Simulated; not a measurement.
# BaSiGe: the cost of one run

Program: an electronic-structure code. Level of theory: DFT PBE, scalar-relativistic, plane waves, PAW. These are calculated values, not measurements.

**1. The system as given**

Symmetry: P-6m2, No. 187, hexagonal system. Conventional cell: a = 4.220 Å, b = 4.220 Å, c = 4.979 Å, α = 90.00°, β = 90.00°, γ = 120.00°. Around Ba (site symmetry -6m2) lie 3 Ge at 2.44 Å and 2 Si at 2.49 Å. Si (site symmetry -6m2) has 2 Ba at 2.49 Å as nearest neighbours. Ge (site symmetry -6m2) has 3 Ba at 2.44 Å as nearest neighbours.

Coordinates:

```cif
data_structure
_symmetry_space_group_name_H-M 'P 1'
_symmetry_Int_Tables_number 1
_cell_length_a 4.2198
_cell_length_b 4.2198
_cell_length_c 4.9793
_cell_angle_alpha 90.000
_cell_angle_beta 90.000
_cell_angle_gamma 120.000
_cell_volume 76.79
loop_
_atom_site_label
_atom_site_type_symbol
_atom_site_fract_x
_atom_site_fract_y
_atom_site_fract_z
_atom_site_occupancy
Ba1 Ba 0.66667 0.33333 0.00000 1
Si1 Si 0.66667 0.33333 0.50000 1
Ge1 Ge 0.33333 0.66667 0.00000 1
```

Recipe of the guess: random cell by space group and Wyckoff sites (P-6m2, No. 187). The dimensions are guesses.

**2. The guess as it stands, on a coarse mesh**

input.yaml

```yaml
crystal:
  lattice:
    - [4.21979922, 0.0, 0.0]
    - [-2.10989961, 3.65445332, 0.0]
    - [0.0, 0.0, 4.97928272]
  atoms:
    - { symbol: Ba, position: [0.66666667, 0.33333333, 0.0] }
    - { symbol: Si, position: [0.66666667, 0.33333333, 0.5] }
    - { symbol: Ge, position: [0.33333333, 0.66666667, 0.0] }
basis:
  ecutwfc: 420
kpoints:
  mp_grid: { grid: [6, 6, 4] }
hamiltonian:
  xc: pbe
scf:
  occupations: { method: gaussian, width: 0.1 }
  lower_state_search: "off"
output:
  forces: true
  stress: true
  eigenvalues: true
```

Run with:

```bash
> dft run input.yaml --threads 1 --pin off --max-ram 2560MiB --backend cpu --events-out ev --progress --plain --runs-dir out
```

What time and memory should one allow on 1 thread of Intel Xeon Platinum 8375C at 2.90GHz (Ice Lake), shared host?

About 2.6 s, with a peak of 0.46 GiB.
